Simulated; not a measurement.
# Ti2C: a trial structure relaxed, part 3 of 3

Aim: relax Ti2C from this start, anti-beta-cristobalite type (Fd-3m, No. 227), and see where it ends.

DFT r2SCAN, scalar-relativistic, plane waves, PAW. The steps go on from the part before.

## Step 4: The relaxation

Input file input.yaml:

```yaml
crystal:
  lattice:
    - [0.0, 4.5231463241, 4.5231463241]
    - [4.5231463241, 0.0, 4.5231463241]
    - [4.5231463241, 4.5231463241, 0.0]
  atoms:
    - { symbol: Ti, position: [0.125, 0.125, 0.125] }
    - { symbol: Ti, position: [0.625, 0.125, 0.125] }
    - { symbol: Ti, position: [0.125, 0.125, 0.625] }
    - { symbol: Ti, position: [0.125, 0.625, 0.125] }
    - { symbol: C, position: [0.0, 0.0, 0.0] }
    - { symbol: C, position: [0.25, 0.25, 0.25] }
basis:
  ecutwfc: 500
kpoints:
  mp_grid: { grid: [8, 8, 8] }
hamiltonian:
  xc: r2scan
scf:
  occupations: { method: gaussian, width: 0.1 }
output:
  forces: true
  stress: true
  eigenvalues: true
relax:
  adjacent_minimum: "off"
  f_tol: 0.01
  max_steps: 80
  cell: { stress_tol: 0.05 }
```

On the command line:

```
$ dft run input.yaml --threads 1 --pin off --max-ram 2560MiB --backend cpu --events-out ev --progress --plain --runs-dir out
```

Standard output:

```text
Warning: RAYON_NUM_THREADS=1 ignored (pool sized by the plan → 1); use --threads N
Engine: dft, x86_64-unknown-linux-gnu
Pseudopotentials: kind: paw
Pseudopotential: Ti, paw, valence charge 12, recommended cutoff 500 eV (meta_gga), Ti.paw
Pseudopotential: C, paw, valence charge 4, recommended cutoff 500 eV (meta_gga), C.paw
Functional definition: r2SCAN
  parameter k0 = 0.174
  parameter k1 = 0.065
  parameter a1 = 4.9479
  exchange = r2scan_x(k0 = k0, k1 = k1, a1 = a1)
  correlation = r2scan_c
Crystal: 6 atoms, lattice volume = 185.077 Å³
Basis set: ecut = 500 eV, 4693 PW (Γ), exchange–correlation on 192×192×192 points (64 copies of the dense FFT grid, shifted against one another)
Bands: 34, of which v1, the nominal top of the filled ones, is band 28 counted from 1 (27 counted from 0)
Symmetry: 48 space group operations
Space group: Fd-3m (ITA 227), of the structure as read, at distance tolerance 5.7e-5 Å
k-points: 29 of 512
Non-local potential: Ti, projectors of the file, l = 0: 3, l = 1: 2, l = 2: 3, l = 3: 1
Non-local potential: C, projectors of the file, l = 0: 2, l = 1: 2, l = 2: 1
PAW form: soft (Blöchl's): semilocal exchange-correlation on the pseudo side does not see the compensation charge
PAW frozen core: Ti, regenerated for the run's functional (the file was generated under x = pbe(κ = 0.804, μ = 0.2195149727645171), c = pbe(β = 0.06672455060314922))
PAW frozen core: C, regenerated for the run's functional (the file was generated under x = pbe(κ = 0.804, μ = 0.2195149727645171), c = pbe(β = 0.06672455060314922))
PAW one-centre angular grid: Ti, 590 points (default); XC on 160 Gauss nodes
PAW one-centre angular grid: C, 302 points (default); XC on 239 of its mesh's 2573 points in the sphere
Initial density: superposition of atomic densities (neutral atoms: chi_scale 0, normalization atom), corrected by the library's trained network
Initial wavefunctions: pseudopotential atomic-orbital guess
Functional: x = r2scan, c = r2scan; τ floored in thin density (d = 2e-4 eV/Å³)
SCF iter   1: F=—  HF=-10513.048513 eV  |F-HF|=—  |Δ(HF+E_count)|=         —  Δρ=1.35e-2  dr2=2.62e-1  dr2_τ=3.14e-1  ethr=1.77e-3  ⟨swp⟩=6.4  Hψ=4192  notcnv=0
preconditioner: auto → LDOS  [metal: Δε(μ)=0.020 eV  Ē_g=4.018 eV  σ=0.100 eV  W_gap=0.11  n_scr=26 (ndim 8)  ℏωp=13.4 eV  f_vac=0.182  D(μ)=19.55/eV (n_scr^D=258)  β→1.0]
SCF iter   2: F=—  HF=-10513.201578 eV  |F-HF|=—  |Δ(HF+E_count)|=   1.53e-1  Δρ=5.52e-3  dr2=3.44e-2  dr2_τ=5.97e-3  ethr=4.68e-4  ⟨swp⟩=2.9  Hψ=2198  notcnv=0
SCF iter   3: F=—  HF=-10513.221156 eV  |F-HF|=—  |Δ(HF+E_count)|=   1.96e-2  Δρ=2.36e-3  dr2=1.36e-2  dr2_τ=4.03e-4  ethr=6.14e-5  ⟨swp⟩=2.0  Hψ=1973  notcnv=0
SCF iter   4: F=—  HF=-10513.222369 eV  |F-HF|=—  |Δ(HF+E_count)|=   1.21e-3  Δρ=1.21e-3  dr2=3.69e-3  dr2_τ=6.89e-5  ethr=2.43e-5  ⟨swp⟩=2.0  Hψ=1166  notcnv=0
SCF iter   5: F=—  HF=-10513.222527 eV  |F-HF|=—  |Δ(HF+E_count)|=   1.58e-4  Δρ=4.80e-4  dr2=4.37e-4  dr2_τ=3.76e-5  ethr=6.58e-6  ⟨swp⟩=2.0  Hψ=1354  notcnv=0
SCF iter   6: F=—  HF=-10513.222540 eV  |F-HF|=—  |Δ(HF+E_count)|=   1.24e-5  Δρ=6.23e-5  dr2=5.51e-6  dr2_τ=2.42e-7  ethr=7.81e-7  ⟨swp⟩=2.0  Hψ=1369  notcnv=0
SCF iter   7: F=—  HF=-10513.222467 eV  |F-HF|=—  |Δ(HF+E_count)|=   7.27e-5  Δρ=1.94e-5  dr2=7.48e-7  dr2_τ=3.69e-8  ethr=9.85e-9  ⟨swp⟩=2.4  Hψ=1617  notcnv=0
SCF iter   8: F=-10513.222468 eV  HF=-10513.222468 eV  |F-HF|=1.46e-7  |Δ(HF+E_count)|=   9.35e-7  Δρ=7.02e-6  dr2=8.29e-8  dr2_τ=3.79e-9  ethr=1.79e-10  ⟨swp⟩=5.3  Hψ=4367  notcnv=0
SCF 1 converged in 8 iterations: F = -10513.222468 eV  dr2 = 8.29e-8
relax step   1: F+E_penalty+E_count = -10513.22246791 eV  Δ(F+E_penalty+E_count) = +0.000e0 eV  max|allowed force component| = 2.467e-17 eV/Å  Δτ_max = 0.0000 Å  P = +0.346 GPa  Ω = 185.077 Å³  (8 SCF iters, dr2 threshold 1.00e-7 eV, accepted)
Crystal: 6 atoms, lattice volume = 185.865 Å³
Initial density: handed on by an earlier stage of this run
Initial wavefunctions: those handed on with the density
iter 1 solved again at ethr=3.31e-6 eV; its pass at ethr=3.10e-3 eV (dr2=1.85e-3 eV) is discarded
SCF iter   1: F=—  HF=-10513.222631 eV  |F-HF|=—  |Δ(HF+E_count)|=         —  Δρ=6.94e-4  dr2=1.59e-3  dr2_τ=6.89e-4  ethr=3.31e-6  ⟨swp⟩=3.0  Hψ=5382  notcnv=0
preconditioner: auto → LDOS  [metal: Δε(μ)=0.026 eV  Ē_g=4.021 eV  σ=0.100 eV  W_gap=0.14  n_scr=26 (ndim 8)  ℏωp=13.3 eV  f_vac=0.163  D(μ)=16.88/eV (n_scr^D=180)  β→1.0]
SCF iter   2: F=—  HF=-10513.223545 eV  |F-HF|=—  |Δ(HF+E_count)|=   9.13e-4  Δρ=5.91e-4  dr2=6.35e-4  dr2_τ=1.22e-4  ethr=2.83e-6  ⟨swp⟩=3.0  Hψ=2063  notcnv=0
SCF iter   3: F=—  HF=-10513.223453 eV  |F-HF|=—  |Δ(HF+E_count)|=   9.11e-5  Δρ=7.06e-5  dr2=1.91e-5  dr2_τ=3.73e-7  ethr=1.13e-6  ⟨swp⟩=2.0  Hψ=1319  notcnv=0
SCF iter   4: F=—  HF=-10513.223365 eV  |F-HF|=—  |Δ(HF+E_count)|=   8.86e-5  Δρ=2.97e-5  dr2=1.57e-6  dr2_τ=1.27e-7  ethr=3.41e-8  ⟨swp⟩=2.0  Hψ=1355  notcnv=0
SCF iter   5: F=—  HF=-10513.223365 eV  |F-HF|=—  |Δ(HF+E_count)|=   3.02e-7  Δρ=1.15e-5  dr2=4.44e-7  dr2_τ=6.36e-9  ethr=5.34e-10  ⟨swp⟩=6.8  Hψ=3916  notcnv=0
SCF iter   6: F=-10513.223365 eV  HF=-10513.223365 eV  |F-HF|=6.58e-9  |Δ(HF+E_count)|=   1.39e-7  Δρ=3.45e-6  dr2=4.50e-8  dr2_τ=1.18e-9  ethr=5.34e-10  ⟨swp⟩=5.0  Hψ=3271  notcnv=0
SCF 2 converged in 6 iterations: F = -10513.223365 eV  dr2 = 4.50e-8
relax step   2: F+E_penalty+E_count = -10513.22336526 eV  Δ(F+E_penalty+E_count) = -8.974e-4 eV  max|allowed force component| = 7.401e-17 eV/Å  Δτ_max = 0.0000 Å  P = +0.099 GPa  Ω = 185.865 Å³  energy of the carried Pulay correction = -1.932e-4 eV  (6 SCF iters, dr2 threshold 2.99e-7 eV, accepted)
Crystal: 6 atoms, lattice volume = 186.181 Å³
iter 1 solved again at ethr=5.29e-7 eV; its pass at ethr=3.10e-3 eV (dr2=2.96e-4 eV) is discarded
SCF iter   1: F=—  HF=-10513.223336 eV  |F-HF|=—  |Δ(HF+E_count)|=         —  Δρ=2.76e-4  dr2=2.54e-4  dr2_τ=1.11e-4  ethr=5.29e-7  ⟨swp⟩=3.0  Hψ=5380  notcnv=0
preconditioner: auto → LDOS  [metal: Δε(μ)=0.025 eV  Ē_g=4.025 eV  σ=0.100 eV  W_gap=0.14  n_scr=26 (ndim 8)  ℏωp=13.3 eV  f_vac=0.163  D(μ)=16.89/eV (n_scr^D=180)  β→1.0]
SCF iter   2: F=—  HF=-10513.223490 eV  |F-HF|=—  |Δ(HF+E_count)|=   1.54e-4  Δρ=2.36e-4  dr2=1.02e-4  dr2_τ=1.95e-5  ethr=4.53e-7  ⟨swp⟩=3.0  Hψ=2047  notcnv=0
SCF iter   3: F=—  HF=-10513.223478 eV  |F-HF|=—  |Δ(HF+E_count)|=   1.19e-5  Δρ=2.82e-5  dr2=3.14e-6  dr2_τ=6.04e-8  ethr=1.82e-7  ⟨swp⟩=2.0  Hψ=1323  notcnv=0
SCF iter   4: F=—  HF=-10513.223386 eV  |F-HF|=—  |Δ(HF+E_count)|=   9.23e-5  Δρ=1.18e-5  dr2=2.59e-7  dr2_τ=1.98e-8  ethr=5.60e-9  ⟨swp⟩=2.0  Hψ=1355  notcnv=0
SCF iter   5: F=—  HF=-10513.223386 eV  |F-HF|=—  |Δ(HF+E_count)|=   5.48e-8  Δρ=4.81e-6  dr2=7.42e-8  dr2_τ=1.16e-9  ethr=4.63e-10  ⟨swp⟩=2.0  Hψ=1356  notcnv=0
SCF iter   6: F=-10513.223386 eV  HF=-10513.223386 eV  |F-HF|=4.53e-10  |Δ(HF+E_count)|=   2.11e-8  Δρ=1.31e-6  dr2=6.74e-9  dr2_τ=2.00e-10  ethr=4.36e-11  ⟨swp⟩=5.0  Hψ=3289  notcnv=0
SCF 3 converged in 6 iterations: F = -10513.223386 eV  dr2 = 6.74e-9
relax step   3: F+E_penalty+E_count = -10513.22338606 eV  Δ(F+E_penalty+E_count) = -2.079e-5 eV  max|allowed force component| = 7.710e-17 eV/Å  Δτ_max = 0.0000 Å  P = +0.001 GPa  Ω = 186.181 Å³  energy of the carried Pulay correction = -2.707e-4 eV  (6 SCF iters, dr2 threshold 2.44e-8 eV, accepted)
Initial wavefunctions: pseudopotential atomic-orbital guess (no wavefunctions were taken with the density)
iter 1 solved again at ethr=1.23e-6 eV; its pass at ethr=3.10e-3 eV (dr2=6.86e-4 eV) is discarded
SCF iter   1: F=—  HF=-10513.223632 eV  |F-HF|=—  |Δ(HF+E_count)|=         —  Δρ=4.15e-5  dr2=1.56e-7  dr2_τ=1.89e-7  ethr=1.23e-6  ⟨swp⟩=3.6  Hψ=6698  notcnv=0
eigensolver tolerance schedule: the retry pair's looser diagonalisation over-reported the residual by 4400.11 of it (diagonalisation noise at an unbounded share of the residual, at the tolerance the schedule requests for it); recorded, not acted on — ethr = c·dr2/N_el stays at c = 1.0e-1
preconditioner: auto → LDOS  [metal: Δε(μ)=0.026 eV  Ē_g=4.029 eV  σ=0.100 eV  W_gap=0.14  n_scr=26 (ndim 8)  ℏωp=13.3 eV  f_vac=0.163  D(μ)=16.88/eV (n_scr^D=180)  β→1.0]
SCF iter   2: F=—  HF=-10513.223663 eV  |F-HF|=—  |Δ(HF+E_count)|=   3.15e-5  Δρ=4.72e-6  dr2=4.73e-8  dr2_τ=3.01e-9  ethr=2.78e-10  ⟨swp⟩=4.0  Hψ=2294  notcnv=0
SCF iter   3: F=—  HF=-10513.223663 eV  |F-HF|=—  |Δ(HF+E_count)|=   9.16e-8  Δρ=1.37e-6  dr2=3.29e-9  dr2_τ=6.69e-10  ethr=8.45e-11  ⟨swp⟩=2.7  Hψ=1390  notcnv=0
SCF iter   4: F=—  HF=-10513.223663 eV  |F-HF|=—  |Δ(HF+E_count)|=   1.42e-7  Δρ=7.93e-7  dr2=1.68e-9  dr2_τ=1.06e-10  ethr=5.87e-12  ⟨swp⟩=2.0  Hψ=1391  notcnv=0
SCF iter   5: F=—  HF=-10513.223663 eV  |F-HF|=—  |Δ(HF+E_count)|=   1.04e-8  Δρ=1.97e-7  dr2=1.67e-10  dr2_τ=3.17e-12  ethr=3.00e-12  ⟨swp⟩=2.5  Hψ=1400  notcnv=0
SCF iter   6: F=-10513.223663 eV  HF=-10513.223663 eV  |F-HF|=2.55e-11  |Δ(HF+E_count)|=  2.07e-10  Δρ=5.36e-8  dr2=1.05e-11  dr2_τ=3.64e-13  ethr=1.00e-12  ⟨swp⟩=5.8  Hψ=3414  notcnv=0
SCF 4 converged in 6 iterations: F = -10513.223663 eV  dr2 = 1.05e-11
relax step   4: F+E_penalty+E_count = -10513.22366318 eV  Δ(F+E_penalty+E_count) = -2.771e-4 eV  max|allowed force component| = 8.943e-17 eV/Å  Δτ_max = 0.0000 Å  P = +0.001 GPa  Ω = 186.181 Å³  stress off target by 1.45e-3 GPa  SCF on the basis re-selected at this cell (its energy is not comparable with the rows above)  (6 SCF iters)
basis re-selected at this cell: Δ(F+E_penalty+E_count) = -2.771e-4 eV, ΔP = +0.001 GPa vs the last step (what re-selecting the basis moved, of the pressure what is left beyond the Pulay correction that the steps carried, after the strain that the cell walked since its last selection, with what the two solves' SCF thresholds leave and, on support functions, any second-order correction that the steps lacked; it is no measure of the basis error at this ecutwfc). This SCF's stress stands 1.45e-3 GPa from its target on what of the cell is left free (relax.cell.stress_tol is 5.00e-2 GPa) and its largest allowed force component is 8.94e-17 eV/Å (relax.f_tol is 1.00e-2 eV/Å): within both
SCF converged after 6 iterations
Free energy (F): -10513.223663 eV
Harris-Foulkes:  -10513.223663 eV  (|F-HF|=2.55e-11)
Internal energy: -10513.139276 eV  (E = F + TS)
E sigma→0 (E₀):  -10513.181469 eV
Entropy (-TS):   -0.084388 eV (-14.065 meV/atom)
Fermi energy:    3.734567 eV
--- Per-component energies (eV) ---
  E_band       = -1195.490758
  E_kinetic    = 1257.576512
  E_local      = -7201.127645  (includes V_loc(G=0)·N_el)
  E_nonlocal   = 87.361789
  E_hartree    = 3000.038062
  E_xc         = -457.438232
  E_vxc        = -650.301894  (∫ρ·V_xc dr)
  E_paw        = -4428.424484  (= ΣΔE_a)
  E_vpaw       = -732.951800  (= ΣTr[D̂ρ^β])
  E_aug_tail   = 0.000369  (compensation charges beyond the density's cutoff)
  E_vtau       = 43.875987  (kinetic-family band-sum trace: ∫τ·v_τ [+ j·A + Jᵃ·Aᵃ] dr)
  E_ewald      = -2770.062271
  E_core_change = -1.063376  (= ΣΔE_core)
  E_smearing   = -0.084388  (= −TS)
  E_closure    = 0.000000  (closes the sum)
  Σ components = -10513.223663   (vs F -10513.223663, Δ=0.00e0)
--- Forces (eV/Å), atoms counted from 1 ---
  atom   1  Ti     0.00000000     0.00000000     0.00000000
  atom   2  Ti     0.00000000    -0.00000000    -0.00000000
  atom   3  Ti     0.00000000     0.00000000    -0.00000000
  atom   4  Ti     0.00000000     0.00000000     0.00000000
  atom   5  C     -0.00000000    -0.00000000     0.00000000
  atom   6  C      0.00000000     0.00000000    -0.00000000
  max |Σ_I F_I| component: 1.85e-17 eV/Å
--- Stress (GPa, compression-positive) ---
        0.001448      -0.000000       0.000000
       -0.000000       0.001448      -0.000000
        0.000000      -0.000000       0.001448
  P = ⅓ Tr σ = 0.0014 GPa (0.014 kbar)
--- Band table (eV; the first three rows and the last of 29) ---
  k-point 0: bands = ["-56.0686", "-56.0378", "-56.0378", "-56.0378", "-31.3974", "-31.3798", "-31.3798", "-31.3798", "-31.3659", "-31.3659", "-31.2886", "-31.2886", "-31.2886", "-31.0581", "-31.0581", "-31.0581", "-8.2120", "-5.5620", "-0.9538", "-0.9538", "-0.9538", "1.5738", "2.2959", "2.2959", "2.2959", "3.3309", "3.3309", "3.5742", "3.5742", "3.5742", "4.3529", "4.3529", "4.3529", "5.1940"]
  k-point 1: bands = ["-56.0677", "-56.0387", "-56.0378", "-56.0378", "-31.3897", "-31.3777", "-31.3777", "-31.3773", "-31.3646", "-31.3646", "-31.2913", "-31.2913", "-31.2886", "-31.0690", "-31.0590", "-31.0590", "-8.1545", "-5.6712", "-0.9169", "-0.9169", "-0.8301", "1.6063", "2.1542", "2.1542", "2.1581", "3.3929", "3.3929", "3.5603", "3.6178", "3.6178", "4.3527", "4.3527", "4.3650", "5.1497"]
  k-point 2: bands = ["-56.0654", "-56.0411", "-56.0378", "-56.0378", "-31.3837", "-31.3741", "-31.3741", "-31.3583", "-31.3583", "-31.3551", "-31.2992", "-31.2992", "-31.2886", "-31.0987", "-31.0612", "-31.0612", "-7.9962", "-5.9462", "-0.8202", "-0.8202", "-0.5003", "1.4799", "1.8553", "1.8553", "2.0799", "3.4996", "3.5031", "3.5031", "3.7453", "3.7453", "4.2583", "4.3403", "4.3403", "4.9832"]
  k-point 28: bands = ["-56.0532", "-56.0532", "-56.0378", "-56.0378", "-31.3648", "-31.3648", "-31.3544", "-31.3544", "-31.3295", "-31.3295", "-31.3111", "-31.3111", "-31.2263", "-31.2263", "-31.0718", "-31.0718", "-7.0922", "-7.0922", "-0.3573", "-0.3573", "0.6122", "0.6122", "0.8871", "0.8871", "3.3789", "3.3789", "3.4739", "3.4739", "3.9035", "3.9035", "4.0306", "4.0306", "4.5200", "4.5200"]
--- Relaxed structure (3 steps of the walk, 3 accepted, 1 SCFs on fresh bases) ---
  F+E_penalty+E_count = -10513.22366318 eV   max|allowed force component| = 8.943e-17 eV/Å   (the final SCF, on the basis selected at the relaxed cell)
  cell:  # Å, volume = 186.1813 Å³
    - [-1.0509204817847156e-34, 4.532126725422387, 4.532126725422387]
    - [4.532126725422387, 1.7515341363078595e-34, 4.532126725422387]
    - [4.532126725422387, 4.532126725422387, -7.643058049343385e-35]
  atoms:
    - { symbol: Ti, position: [0.12499999999999999, 0.12499999999999999, 0.12499999999999999] }
    - { symbol: Ti, position: [0.625, 0.125, 0.125] }
    - { symbol: Ti, position: [0.12499999999999999, 0.12499999999999999, 0.625] }
    - { symbol: Ti, position: [0.125, 0.625, 0.125] }
    - { symbol: C, position: [-1.802787952652249e-35, 2.144680081038375e-35, 6.477469783747954e-36] }
    - { symbol: C, position: [0.24999999999999997, 0.24999999999999997, 0.24999999999999997] }
```

It took 2.2 min on 1 thread of Intel Xeon Platinum 8259CL at 2.50GHz (Skylake/Cascade Lake), shared host; peak memory 1 GiB.

Step by step:

| step | energy from step 1 (eV/cell) | largest force component (eV/Å) | pressure (GPa) | volume (Å³) |
| --- | --- | --- | --- | --- |
| 1 | 0.0000 | 0.0000 | 0.35 | 185.08 |
| 2 | -0.0009 | 0.0000 | 0.10 | 185.86 |
| 3 | -0.0009 | 0.0000 | 0.00 | 186.18 |
| 4 | -0.0012 | 0.0000 | 0.00 | 186.18 |

Step 1 is the start. Step 4 repeats the geometry before it on a plane-wave basis chosen anew for that cell, so its energy need not be comparable with the rows above.

Lengths and angles in the start's conventional setting:

|  | before | after | change |
| --- | --- | --- | --- |
| a (Å) | 9.046 | 9.064 | +0.2 % |
| b (Å) | 9.046 | 9.064 | +0.2 % |
| c (Å) | 9.046 | 9.064 | +0.2 % |
| volume (Å³/atom) | 30.85 | 31.03 | +0.6 % |
| shortest distance (Å) | 1.959 | 1.962 | +0.2 % |
| space group (0.01 Å) | Fd-3m | Fd-3m | same |

Forces and stress were held to the start's 48 operations: a distortion of lower symmetry was not tested.

## Step 5: Changed: no relaxation

input.yaml, as its differences from that of step 4:

```diff
@@ -2,5 +2,5 @@
   lattice:
-    - [0.0, 4.5231463241, 4.5231463241]
-    - [4.5231463241, 0.0, 4.5231463241]
-    - [4.5231463241, 4.5231463241, 0.0]
+    - [0.0, 4.5321267254, 4.5321267254]
+    - [4.5321267254, 0.0, 4.5321267254]
+    - [4.5321267254, 4.5321267254, 0.0]
   atoms:
@@ -22,8 +22,3 @@
   forces: true
+  eigenvalues: true
   stress: true
-  eigenvalues: true
-relax:
-  adjacent_minimum: "off"
-  f_tol: 0.01
-  max_steps: 80
-  cell: { stress_tol: 0.05 }
```

On the command line:

```
$ dft run input.yaml --threads 1 --pin off --max-ram 2560MiB --backend cpu --events-out ev --progress --plain --runs-dir out
```

Standard output, shortened:

```text
Warning: RAYON_NUM_THREADS=1 ignored (pool sized by the plan → 1); use --threads N
[...]
Pseudopotentials: kind: paw
Pseudopotential: Ti, paw, valence charge 12, recommended cutoff 500 eV (meta_gga), Ti.paw
Pseudopotential: C, paw, valence charge 4, recommended cutoff 500 eV (meta_gga), C.paw
Functional definition: r2SCAN
[...]
Crystal: 6 atoms, lattice volume = 186.181 Å³
[...]
  atom   3  Ti     0.00000000    -0.00000000     0.00000000
  atom   4  Ti     0.00000000    -0.00000000     0.00000000
  atom   5  C     -0.00000000     0.00000000     0.00000000
  atom   6  C     -0.00000000    -0.00000000    -0.00000000
[...]
--- Stress (GPa, compression-positive) ---
        0.001682      -0.000000       0.000000
       -0.000000       0.001682      -0.000000
        0.000000      -0.000000       0.001682
  P = ⅓ Tr σ = 0.0017 GPa (0.017 kbar)
--- Band table (eV; the first three rows and the last of 29) ---
[...]
```

Wall time 36 s (1 thread of Intel Xeon Platinum 8259CL at 2.50GHz (Skylake/Cascade Lake), shared host); peak memory 1 GiB.

```
    run     ending  energy change  pressure (GPa)  gap (eV)  force (eV/Å)  cycles     time
 step 4  converged              0             0.0      0.00          0.00       -  2.2 min
variant  converged   0.0 meV/atom             0.0      0.00          0.00       8     36 s
```

With the changed incidental keys the energy agrees within 0.5 meV/atom.

## Step 6: Results

This closing draws on all 3 parts. Changes of volume or cell count from the first structure of part 1.

Formation energies count from the elements, computed with the same settings in runs not shown here.

| quantity | value |
| --- | --- |
| cell (conventional) | a = 9.064 Å, b = 9.064 Å, c = 9.064 Å, α = 90.00°, β = 90.00°, γ = 90.00° |
| space group | Fd-3m (No. 227) |
| volume | 31.03 Å³/atom |
| gap on the mesh | none (metal) |
| formation energy from the elements | +1.273 eV/atom |

**Reading.** The space group stayed Fd-3m, and from the first guess the volume went from 15.53 to 31.03 Å³/atom. The formation energy of +1.27 eV/atom is positive, so the elements lie lower than this structure; another structure of the compound can lie lower.
